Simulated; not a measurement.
# GaGeO: one candidate of a structure search

Aim: relax a trial structure of GaGeO and see where it ends.

Computed with an electronic-structure code (DFT PBE, scalar-relativistic, plane waves, PAW, unless a step's input says otherwise).

### Step 1. The structure to begin with

The structure is hexagonal, space group P-6m2 (No. 187). Conventional cell: a = 3.774 Å, b = 3.774 Å, c = 4.533 Å, α = 90.00°, β = 90.00°, γ = 120.00°. Around Ga (site symmetry -6m2) lie 3 Ge at 2.18 Å and 6 O at 3.14 Å. Around Ge (site symmetry -6m2) lie 3 Ga at 2.18 Å and 6 O at 3.14 Å. Around O (site symmetry -6m2) lie 6 Ga at 3.14 Å and 6 Ge at 3.14 Å.

Coordinates:

```xyz
3
Lattice="3.7740 0.0000 0.0000 -1.8870 3.2684 0.0000 0.0000 0.0000 4.5328" Properties=species:S:1:pos:R:3 pbc="T T T"
Ga    0.0000    2.1789    2.2664
Ge    1.8870    1.0895    2.2664
O     0.0000    0.0000    0.0000
```

Recipe of the guess: species swapped into a database cell of BaAlGe (P-6m2, No. 187), with O on the Ba sites, Ge on the Al sites and Ga on the Ge sites. Lengths come from tabulated atomic sizes and are only a guess.

### Step 2. The guess as it stands, on a coarse mesh

input.yaml

```yaml
crystal:
  lattice:
    - [3.77399433, 0.0, 0.0]
    - [-1.88699716, 3.26837496, 0.0]
    - [0.0, 0.0, 4.5328054]
  atoms:
    - { symbol: Ga, position: [0.33333333, 0.66666667, 0.5] }
    - { symbol: Ge, position: [0.66666667, 0.33333333, 0.5] }
    - { symbol: O, position: [0.0, 0.0, 0.0] }
basis:
  ecutwfc: 420
kpoints:
  mp_grid: { grid: [6, 6, 4] }
hamiltonian:
  xc: pbe
scf:
  occupations: { method: gaussian, width: 0.1 }
  lower_state_search: "off"
output:
  forces: true
  stress: true
  eigenvalues: true
```

The run is started by

```console
$ dft run input.yaml --threads 1 --pin off --max-ram 2560MiB --backend cpu --events-out ev --progress --plain --runs-dir out
```

The program printed, shortened:

```text
[...]
SCF converged after 7 iterations
Free energy (F): -8640.005065 eV
[...]
E sigma→0 (E₀):  -8640.000563 eV
Entropy (-TS):   -0.009004 eV (-3.001 meV/atom)
Fermi energy:    5.627624 eV
[...]
--- Forces (eV/Å), atoms counted from 1 ---
  atom   1  Ga     0.00000000     0.00000000     0.00000000
  atom   2  Ge    -0.00000000    -0.00000000    -0.00000000
  atom   3  O     -0.00000000    -0.00000000    -0.00000000
[...]
--- Stress (GPa, compression-positive) ---
       25.585687      -0.000000       0.000000
        0.000000      25.585687      -0.000000
        0.000000      -0.000000     -18.795760
  P = ⅓ Tr σ = 10.7919 GPa (107.919 kbar)
--- Band table (eV; the first three rows and the last of 21) ---
  k-point 0: bands = ["-18.9967", "-18.9210", "-18.9210", "-18.8813", "-18.8813", "-9.9526", "-9.3389", "-9.3258", "-9.3258", "-9.1496", "-9.1496", "-5.0171", "2.8661", "5.1524", "5.1524", "6.4723", "6.4723", "7.3641", "9.4275", "12.0146", "12.0624"]
[...]
```

Run time: 1.4 s. Hardware: 1 thread of Intel Xeon 6975P-C (Granite Rapids), shared host; peak memory 0.38 GiB.

From the probe: pressure 10.8 GPa, largest force 0.00 eV/Å, gap on this mesh none (metal). A cheap, loose relaxation comes first.

### Step 3. Coarse relaxation

Changes to input.yaml since step 2:

```diff
@@ -22 +22,6 @@
   eigenvalues: true
+relax:
+  adjacent_minimum: "off"
+  f_tol: 0.04
+  max_steps: 70
+  cell: { stress_tol: 0.4 }
```

The run is started by

```console
$ dft run input.yaml --threads 1 --pin off --max-ram 2560MiB --backend cpu --events-out ev --progress --plain --runs-dir out
```

The program printed:

```text
Warning: RAYON_NUM_THREADS=1 ignored (pool sized by the plan → 1); use --threads N
Engine: dft, x86_64-unknown-linux-gnu
Pseudopotentials: kind: paw
Pseudopotential: Ga, paw, valence charge 13, recommended cutoff 420 eV (normal), Ga.paw
Pseudopotential: Ge, paw, valence charge 14, recommended cutoff 420 eV (normal), Ge.paw
Pseudopotential: O, paw, valence charge 6, recommended cutoff 420 eV (normal), O.paw
Functional definition: PBE
  parameter kappa = 0.804
  parameter beta = 0.06672455060314922
  exchange = pbe_x(kappa = kappa, mu = beta*pi^2/3)
  correlation = pbe_c(beta = beta)
Crystal: 3 atoms, lattice volume = 55.911 Å³
Basis set: ecut = 420 eV, 1107 PW (Γ), exchange–correlation on 54×54×64 points (8 copies of the dense FFT grid, shifted against one another)
Bands: 21, of which v1, the nominal top of the filled ones, is band 17 counted from 1 (16 counted from 0)
Symmetry: 12 space group operations
Space group: P-6m2 (ITA 187), of the structure as read, at distance tolerance 3.8e-5 Å
k-points: 21 of 144 (time reversal used)
Non-local potential: Ga, projectors of the file, l = 0: 2, l = 1: 2, l = 2: 3, l = 3: 1
Non-local potential: Ge, projectors of the file, l = 0: 2, l = 1: 2, l = 2: 3, l = 3: 1
Non-local potential: O, projectors of the file, l = 0: 2, l = 1: 2, l = 2: 1
PAW form: soft (Blöchl's): semilocal exchange-correlation on the pseudo side does not see the compensation charge
PAW one-centre angular grid: Ga, 590 points (default); XC on 64 Gauss nodes
PAW one-centre angular grid: Ge, 590 points (default); XC on 64 Gauss nodes
PAW one-centre angular grid: O, 110 points (default); XC on 64 Gauss nodes
Initial density: superposition of atomic densities (neutral atoms: chi_scale 0, normalization atom), corrected by the library's trained network
Initial wavefunctions: pseudopotential atomic-orbital guess
Functional: x = pbe(κ = 0.804, μ = 0.2195149727645171), c = pbe(β = 0.06672455060314922)
SCF iter   1: F=—  HF=-8640.023485 eV  |F-HF|=—  |Δ(HF+E_count)|=         —  Δρ=1.25e-2  dr2=1.44e-1  ethr=1.77e-3  ⟨swp⟩=5.6  Hψ=2181  notcnv=0
preconditioner: auto → LDOS  [insulator: Δε(μ)=0.128 eV  Ē_g=18.596 eV  σ=0.100 eV  W_gap=0.63  n_scr=20 (ndim 8)  ℏωp=28.5 eV  f_vac=0.058  D(μ)=1.49/eV (n_scr^D=8)  ε∞_Penn≈3.4  β→1.0]
SCF iter   2: F=—  HF=-8640.005431 eV  |F-HF|=—  |Δ(HF+E_count)|=   1.81e-2  Δρ=2.04e-3  dr2=2.68e-3  ethr=4.37e-4  ⟨swp⟩=1.6  Hψ=621  notcnv=0  defer=1
SCF iter   3: F=—  HF=-8640.005612 eV  |F-HF|=—  |Δ(HF+E_count)|=   1.81e-4  Δρ=1.69e-3  dr2=1.71e-3  ethr=8.11e-6  ⟨swp⟩=2.0  Hψ=673  notcnv=0  defer=1
SCF iter   4: F=—  HF=-8640.005188 eV  |F-HF|=—  |Δ(HF+E_count)|=   4.24e-4  Δρ=6.60e-4  dr2=1.24e-4  ethr=5.18e-6  ⟨swp⟩=2.0  Hψ=610  notcnv=0  defer=1
SCF iter   5: F=—  HF=-8640.005064 eV  |F-HF|=—  |Δ(HF+E_count)|=   1.24e-4  Δρ=8.04e-5  dr2=2.29e-6  ethr=3.77e-7  ⟨swp⟩=2.0  Hψ=611  notcnv=0  defer=1
SCF iter   6: F=—  HF=-8640.005065 eV  |F-HF|=—  |Δ(HF+E_count)|=   8.63e-7  Δρ=1.74e-5  dr2=8.69e-8  ethr=3.03e-10  ⟨swp⟩=5.0  Hψ=2242  notcnv=0
SCF iter   7: F=-8640.005065 eV  HF=-8640.005065 eV  |F-HF|=1.92e-8  |Δ(HF+E_count)|=   1.05e-7  Δρ=4.78e-6  dr2=7.30e-9  ethr=2.63e-10  ⟨swp⟩=2.2  Hψ=1651  notcnv=0
SCF 1 converged in 7 iterations: F = -8640.005065 eV  dr2 = 7.30e-9
relax step   1: F+E_penalty+E_count = -8640.00506499 eV  Δ(F+E_penalty+E_count) = +0.000e0 eV  max|allowed force component| = 1.234e-16 eV/Å  Δτ_max = 0.0000 Å  P = +10.792 GPa  Ω = 55.911 Å³  (7 SCF iters, dr2 threshold 1.00e-7 eV, accepted)
Crystal: 3 atoms, lattice volume = 56.876 Å³
Basis set: ecut = 420 eV, 1143 PW (Γ), exchange–correlation on 54×54×64 points (8 copies of the dense FFT grid, shifted against one another)
Initial density: handed on by an earlier stage of this run
Initial wavefunctions: those handed on with the density
iter 1 solved again at ethr=5.60e-4 eV; its pass at ethr=3.10e-3 eV (dr2=1.85e-1 eV) is discarded
SCF iter   1: F=—  HF=-8640.778838 eV  |F-HF|=—  |Δ(HF+E_count)|=         —  Δρ=1.47e-2  dr2=1.85e-1  ethr=5.60e-4  ⟨swp⟩=1.0  Hψ=2936  notcnv=0
preconditioner: auto → LDOS  [metal: Δε(μ)=0.047 eV  Ē_g=18.403 eV  σ=0.100 eV  W_gap=0.25  n_scr=20 (ndim 8)  ℏωp=28.3 eV  f_vac=0.030  D(μ)=1.87/eV (n_scr^D=20)  β→1.0]
SCF iter   2: F=—  HF=-8640.758877 eV  |F-HF|=—  |Δ(HF+E_count)|=   2.00e-2  Δρ=5.02e-3  dr2=9.83e-3  ethr=5.60e-4  ⟨swp⟩=2.0  Hψ=536  notcnv=0
SCF iter   3: F=—  HF=-8640.759541 eV  |F-HF|=—  |Δ(HF+E_count)|=   6.64e-4  Δρ=3.25e-3  dr2=5.94e-3  ethr=2.98e-5  ⟨swp⟩=2.2  Hψ=874  notcnv=0  defer=1
SCF iter   4: F=—  HF=-8640.758253 eV  |F-HF|=—  |Δ(HF+E_count)|=   1.29e-3  Δρ=1.14e-3  dr2=6.45e-4  ethr=1.80e-5  ⟨swp⟩=3.0  Hψ=905  notcnv=0  defer=1
SCF iter   5: F=—  HF=-8640.757915 eV  |F-HF|=—  |Δ(HF+E_count)|=   3.38e-4  Δρ=2.27e-4  dr2=3.91e-5  ethr=1.95e-6  ⟨swp⟩=2.9  Hψ=810  notcnv=0  defer=1
SCF iter   6: F=—  HF=-8640.757907 eV  |F-HF|=—  |Δ(HF+E_count)|=   7.52e-6  Δρ=4.56e-5  dr2=1.01e-6  ethr=1.19e-7  ⟨swp⟩=2.3  Hψ=779  notcnv=0  defer=1
SCF iter   7: F=-8640.757908 eV  HF=-8640.757908 eV  |F-HF|=2.83e-7  |Δ(HF+E_count)|=   9.13e-7  Δρ=1.89e-5  dr2=1.96e-7  ethr=9.09e-10  ⟨swp⟩=7.3  Hψ=2452  notcnv=0
SCF 2 converged in 7 iterations: F = -8640.757908 eV  dr2 = 1.96e-7
relax step   2: F+E_penalty+E_count = -8640.75790765 eV  Δ(F+E_penalty+E_count) = -7.528e-1 eV  max|allowed force component| = 2.344e-16 eV/Å  Δτ_max = 0.0000 Å  P = +3.744 GPa  Ω = 56.876 Å³  energy of the carried Pulay correction = -1.678e-3 eV  (7 SCF iters, dr2 threshold 3.00e-7 eV, accepted)
Crystal: 3 atoms, lattice volume = 56.112 Å³
Basis set: ecut = 420 eV, 1105 PW (Γ), exchange–correlation on 54×54×64 points (8 copies of the dense FFT grid, shifted against one another)
iter 1 solved again at ethr=7.13e-5 eV; its pass at ethr=3.10e-3 eV (dr2=2.35e-2 eV) is discarded
SCF iter   1: F=—  HF=-8641.167374 eV  |F-HF|=—  |Δ(HF+E_count)|=         —  Δρ=6.28e-3  dr2=2.35e-2  ethr=7.13e-5  ⟨swp⟩=2.0  Hψ=3238  notcnv=0
preconditioner: auto → Kerker (q_TF=auto, 2.497 Å⁻¹)  [metal: Δε(μ)=0.037 eV  Ē_g=18.307 eV  σ=0.100 eV  W_gap=0.21  n_scr=20 (ndim 8)  ℏωp=28.5 eV  f_vac=0.007  D(μ)=2.24/eV (n_scr^D=20)]
SCF iter   2: F=—  HF=-8641.165984 eV  |F-HF|=—  |Δ(HF+E_count)|=   1.39e-3  Δρ=3.63e-3  dr2=8.39e-3  ethr=7.12e-5  ⟨swp⟩=1.0  Hψ=449  notcnv=0
SCF iter   3: F=—  HF=-8641.165820 eV  |F-HF|=—  |Δ(HF+E_count)|=   1.64e-4  Δρ=8.00e-4  dr2=2.53e-4  ethr=2.54e-5  ⟨swp⟩=2.8  Hψ=665  notcnv=0
SCF iter   4: F=—  HF=-8641.165767 eV  |F-HF|=—  |Δ(HF+E_count)|=   5.32e-5  Δρ=4.84e-4  dr2=8.94e-5  ethr=7.68e-7  ⟨swp⟩=3.1  Hψ=815  notcnv=0
SCF iter   5: F=—  HF=-8641.165827 eV  |F-HF|=—  |Δ(HF+E_count)|=   6.00e-5  Δρ=3.39e-4  dr2=5.37e-5  ethr=2.71e-7  ⟨swp⟩=2.0  Hψ=681  notcnv=0
SCF iter   6: F=—  HF=-8641.165822 eV  |F-HF|=—  |Δ(HF+E_count)|=   4.90e-6  Δρ=9.26e-5  dr2=5.35e-6  ethr=1.63e-7  ⟨swp⟩=2.0  Hψ=591  notcnv=0
SCF iter   7: F=—  HF=-8641.165823 eV  |F-HF|=—  |Δ(HF+E_count)|=   1.65e-6  Δρ=2.51e-5  dr2=7.23e-7  ethr=1.62e-8  ⟨swp⟩=2.0  Hψ=726  notcnv=0
SCF iter   8: F=-8641.165823 eV  HF=-8641.165824 eV  |F-HF|=2.58e-7  |Δ(HF+E_count)|=   2.33e-7  Δρ=2.13e-5  dr2=2.32e-7  ethr=9.09e-10  ⟨swp⟩=7.9  Hψ=2577  notcnv=0
SCF 3 converged in 8 iterations: F = -8641.165823 eV  dr2 = 2.32e-7
relax step   3: F+E_penalty+E_count = -8641.16582347 eV  Δ(F+E_penalty+E_count) = -4.079e-1 eV  max|allowed force component| = 5.551e-17 eV/Å  Δτ_max = 0.0000 Å  P = +0.774 GPa  Ω = 56.112 Å³  energy of the carried Pulay correction = -5.626e-4 eV  (8 SCF iters, dr2 threshold 3.00e-7 eV, accepted)
[... from here on, the SCF cycles and remarks between the steps are left out ...]
relax step   4: F+E_penalty+E_count = -8641.44411058 eV  Δ(F+E_penalty+E_count) = -2.783e-1 eV  max|allowed force component| = 2.498e-16 eV/Å  Δτ_max = 0.0000 Å  P = -0.604 GPa  Ω = 54.543 Å³  energy of the carried Pulay correction = +1.912e-3 eV  (8 SCF iters, dr2 threshold 3.00e-7 eV, accepted)
relax step   5: F+E_penalty+E_count = -8641.64029278 eV  Δ(F+E_penalty+E_count) = -1.962e-1 eV  max|allowed force component| = 1.172e-16 eV/Å  Δτ_max = 0.0000 Å  P = -0.692 GPa  Ω = 52.387 Å³  energy of the carried Pulay correction = +5.478e-3 eV  (7 SCF iters, dr2 threshold 3.00e-7 eV, accepted)
relax step   6: F+E_penalty+E_count = -8641.75327046 eV  Δ(F+E_penalty+E_count) = -1.130e-1 eV  max|allowed force component| = 1.997e-16 eV/Å  Δτ_max = 0.0000 Å  P = -0.036 GPa  Ω = 50.005 Å³  energy of the carried Pulay correction = +9.604e-3 eV  (8 SCF iters, dr2 threshold 3.00e-7 eV, accepted)
relax step   7: F+E_penalty+E_count = -8641.79068114 eV  Δ(F+E_penalty+E_count) = -3.741e-2 eV  max|allowed force component| = 1.434e-16 eV/Å  Δτ_max = 0.0000 Å  P = +0.439 GPa  Ω = 48.354 Å³  energy of the carried Pulay correction = +1.257e-2 eV  (6 SCF iters, dr2 threshold 3.00e-7 eV, accepted)
relax step   8: F+E_penalty+E_count = -8641.82653309 eV  Δ(F+E_penalty+E_count) = -3.585e-2 eV  max|allowed force component| = 1.018e-16 eV/Å  Δτ_max = 0.0000 Å  P = +0.894 GPa  Ω = 46.272 Å³  energy of the carried Pulay correction = +1.645e-2 eV  (7 SCF iters, dr2 threshold 3.00e-7 eV, accepted)
relax step   9: F+E_penalty+E_count = -8641.82644125 eV  Δ(F+E_penalty+E_count) = +9.184e-5 eV  max|allowed force component| = 1.557e-16 eV/Å  Δτ_max = 0.0000 Å  P = -0.196 GPa  Ω = 46.900 Å³  energy of the carried Pulay correction = +1.524e-2 eV  (6 SCF iters, dr2 threshold 3.00e-7 eV, accepted)
relax step  10: F+E_penalty+E_count = -8641.86319949 eV  Δ(F+E_penalty+E_count) = -3.676e-2 eV  max|allowed force component| = 1.557e-16 eV/Å  Δτ_max = 0.0000 Å  P = +0.814 GPa  Ω = 46.900 Å³  stress off target by 1.49e0 GPa  SCF on the basis re-selected at this cell (its energy is not comparable with the rows above)  (7 SCF iters)
relax step  11: F+E_penalty+E_count = -8641.86646520 eV  Δ(F+E_penalty+E_count) = -3.266e-3 eV  max|allowed force component| = 2.267e-16 eV/Å  Δτ_max = 0.0000 Å  P = -0.134 GPa  Ω = 47.148 Å³  energy of the carried Pulay correction = -3.725e-4 eV  (6 SCF iters, dr2 threshold 3.00e-7 eV, accepted)
iter 1 solved again at ethr=1.61e-7 eV; its pass at ethr=3.10e-3 eV (dr2=5.30e-5 eV) is discarded
SCF iter   1: F=—  HF=-8641.865976 eV  |F-HF|=—  |Δ(HF+E_count)|=         —  Δρ=5.92e-4  dr2=3.88e-6  ethr=1.61e-7  ⟨swp⟩=2.8  Hψ=2894  notcnv=0
preconditioner: auto → none  [insulator: Δε(μ)=0.256 eV  Ē_g=18.389 eV  σ=0.100 eV  W_gap=0.58  n_scr=8 (ndim 8)  ℏωp=31.1 eV  f_vac=0.000  D(μ)=3.46/eV (n_scr^D=44)  ε∞_Penn≈3.9]
SCF iter   2: F=—  HF=-8641.866731 eV  |F-HF|=—  |Δ(HF+E_count)|=   7.55e-4  Δρ=2.96e-4  dr2=9.01e-7  ethr=1.18e-8  ⟨swp⟩=1.8  Hψ=495  notcnv=0
SCF iter   3: F=—  HF=-8641.866988 eV  |F-HF|=—  |Δ(HF+E_count)|=   2.56e-4  Δρ=1.47e-5  dr2=1.15e-8  ethr=2.73e-9  ⟨swp⟩=2.0  Hψ=518  notcnv=0
iter 4 did not close the SCF: its close was put off for the readings that it lacked (scf_convergence_deferred on its scf_iter line)
SCF iter   4: F=-8641.866988 eV  HF=-8641.866988 eV  |F-HF|=2.00e-9  |Δ(HF+E_count)|=   5.30e-7  Δρ=1.94e-6  dr2=1.15e-9  ethr=3.49e-11  ⟨swp⟩=2.0  Hψ=688  notcnv=0
iter 5 did not close the SCF: its close was put off for the readings that it lacked (scf_convergence_deferred on its scf_iter line)
SCF iter   5: F=-8641.866988 eV  HF=-8641.866988 eV  |F-HF|=5.09e-11  |Δ(HF+E_count)|=  4.73e-10  Δρ=6.44e-7  dr2=1.24e-10  ethr=3.48e-12  ⟨swp⟩=2.0  Hψ=647  notcnv=0
SCF iter   6: F=-8641.866988 eV  HF=-8641.866988 eV  |F-HF|=0.00e0  |Δ(HF+E_count)|=  3.27e-11  Δρ=8.41e-8  dr2=1.10e-12  ethr=1.00e-12  ⟨swp⟩=1.8  Hψ=1216  notcnv=0
SCF 12 converged in 6 iterations: F = -8641.866988 eV  dr2 = 1.10e-12
relax step  12: F+E_penalty+E_count = -8641.86698804 eV  Δ(F+E_penalty+E_count) = -5.228e-4 eV  max|allowed force component| = 2.267e-16 eV/Å  Δτ_max = 0.0000 Å  P = -0.117 GPa  Ω = 47.148 Å³  stress off target by 2.11e-1 GPa  SCF on the basis re-selected at this cell (its energy is not comparable with the rows above)  (6 SCF iters)
basis re-selected at this cell: Δ(F+E_penalty+E_count) = -5.228e-4 eV, ΔP = +0.017 GPa vs the last step (what re-selecting the basis moved, of the pressure what is left beyond the Pulay correction that the steps carried, after the strain that the cell walked since its last selection, with what the two solves' SCF thresholds leave and, on support functions, any second-order correction that the steps lacked; it is no measure of the basis error at this ecutwfc). This SCF's stress stands 2.11e-1 GPa from its target on what of the cell is left free (relax.cell.stress_tol is 4.00e-1 GPa) and its largest allowed force component is 2.27e-16 eV/Å (relax.f_tol is 4.00e-2 eV/Å): within both
SCF converged after 6 iterations
Free energy (F): -8641.866988 eV
Harris-Foulkes:  -8641.866988 eV  (|F-HF|=0.00e0)
Internal energy: -8641.849706 eV  (E = F + TS)
E sigma→0 (E₀):  -8641.858347 eV
Entropy (-TS):   -0.017282 eV (-5.761 meV/atom)
Fermi energy:    8.583104 eV
--- Per-component energies (eV) ---
  E_band       = -188.364802
  E_kinetic    = 393.833638
  E_local      = -4330.332056  (includes V_loc(G=0)·N_el)
  E_nonlocal   = 885.617793
  E_hartree    = 1910.805674
  E_xc         = -217.077139
  E_vxc        = -214.432444  (∫ρ·V_xc dr)
  E_paw        = -4157.714290  (= ΣΔE_a)
  E_vpaw       = -744.665637  (= ΣTr[D̂ρ^β])
  E_aug_tail   = 0.002538  (compensation charges beyond the density's cutoff)
  E_ewald      = -3126.985864
  E_smearing   = -0.017282  (= −TS)
  E_closure    = 0.000000  (closes the sum)
  Σ components = -8641.866988   (vs F -8641.866988, Δ=0.00e0)
--- Forces (eV/Å), atoms counted from 1 ---
  atom   1  Ga     0.00000000     0.00000000     0.00000000
  atom   2  Ge    -0.00000000    -0.00000000    -0.00000000
  atom   3  O     -0.00000000    -0.00000000    -0.00000000
  max |Σ_I F_I| component: 1.11e-16 eV/Å
--- Stress (GPa, compression-positive) ---
       -0.211106      -0.000000       0.000000
       -0.000000      -0.211106      -0.000000
        0.000000      -0.000000       0.070432
  P = ⅓ Tr σ = -0.1173 GPa (-1.173 kbar)
--- Band table (eV; the first three rows and the last of 21) ---
  k-point 0: bands = ["-16.2969", "-16.2074", "-16.2074", "-16.1932", "-16.1932", "-8.2872", "-6.4011", "-6.2800", "-6.2800", "-6.1998", "-6.1998", "-1.5611", "5.9433", "5.9433", "7.3261", "7.4889", "7.6222", "7.6222", "13.6412", "15.2468", "15.2468"]
  k-point 1: bands = ["-16.2606", "-16.2198", "-16.2198", "-16.1916", "-16.1916", "-8.0297", "-6.3251", "-6.2717", "-6.2717", "-6.2376", "-6.2376", "-1.1215", "6.3172", "6.3172", "6.3758", "8.2178", "8.3416", "8.3416", "9.4455", "14.7608", "14.7608"]
  k-point 2: bands = ["-16.2323", "-16.2323", "-16.2243", "-16.1900", "-16.1900", "-7.7459", "-6.2749", "-6.2749", "-6.2634", "-6.2634", "-6.2578", "-0.5260", "5.2671", "6.7549", "6.7549", "7.1359", "9.3321", "9.3321", "10.6125", "11.8779", "14.1804"]
  k-point 20: bands = ["-16.2348", "-16.2334", "-16.2208", "-16.1910", "-16.1904", "-7.6922", "-6.2915", "-6.2771", "-6.2301", "-6.2177", "-6.2106", "1.5662", "3.7017", "4.3839", "4.7665", "5.2910", "9.1691", "9.7949", "10.1824", "15.6025", "15.7048"]
--- Relaxed structure (10 steps of the walk, 10 accepted, 2 SCFs on fresh bases) ---
  F+E_penalty+E_count = -8641.86698804 eV   max|allowed force component| = 2.267e-16 eV/Å   (the final SCF, on the basis selected at the relaxed cell)
  cell:  # Å, volume = 47.1476 Å³
    - [4.230936998397106, -3.236269520359968e-9, -1.452356278588196e-17]
    - [-2.115468496395861, 3.664098924041509, 7.261781383320167e-18]
    - [-1.7443715623843924e-17, 5.95484672643607e-33, 3.041274276684115]
  atoms:
    - { symbol: Ga, position: [0.3333333333333333, 0.6666666666666667, 0.5] }
    - { symbol: Ge, position: [0.6666666666666666, 0.33333333333333337, 0.5] }
    - { symbol: O, position: [-8.214087124699365e-34, -6.895186607861161e-34, 1.6523382101305143e-35] }
```

Wall time 27 s (1 thread of Intel Xeon 6975P-C (Granite Rapids), shared host); peak memory 0.41 GiB.

Relaxation path:

```csv
step,energy from step 1 (eV/cell),largest force component (eV/Å),pressure (GPa),volume (Å³)
1,0.0000,0.0000,10.79,55.91
2,-0.7528,0.0000,3.74,56.88
3,-1.1608,0.0000,0.77,56.11
4,-1.4390,0.0000,-0.60,54.54
5,-1.6352,0.0000,-0.69,52.39
6,-1.7482,0.0000,-0.04,50.00
7,-1.7856,0.0000,0.44,48.35
8,-1.8215,0.0000,0.89,46.27
9,-1.8214,0.0000,-0.20,46.90
10,-1.8581,0.0000,0.81,46.90
11,-1.8614,0.0000,-0.13,47.15
12,-1.8619,0.0000,-0.12,47.15
```

Step 1 is the start. Steps 10, 12 each repeat the geometry before them on a plane-wave basis chosen anew, so the energy can jump there without any move.

|  | before | after | change |
| --- | --- | --- | --- |
| a (Å) | 3.774 | 4.231 | +12.1 % |
| b (Å) | 3.774 | 4.231 | +12.1 % |
| c (Å) | 4.533 | 3.041 | -32.9 % |
| volume (Å³/atom) | 18.64 | 15.72 | -15.7 % |
| shortest distance (Å) | 2.179 | 2.443 | +12.1 % |
| space group (0.01 Å) | P-6m2 | P-6m2 | same |

The run keeps the 12 symmetry operations of the start, so it could not have lowered the symmetry.

(Continued in part 2 of 2.)
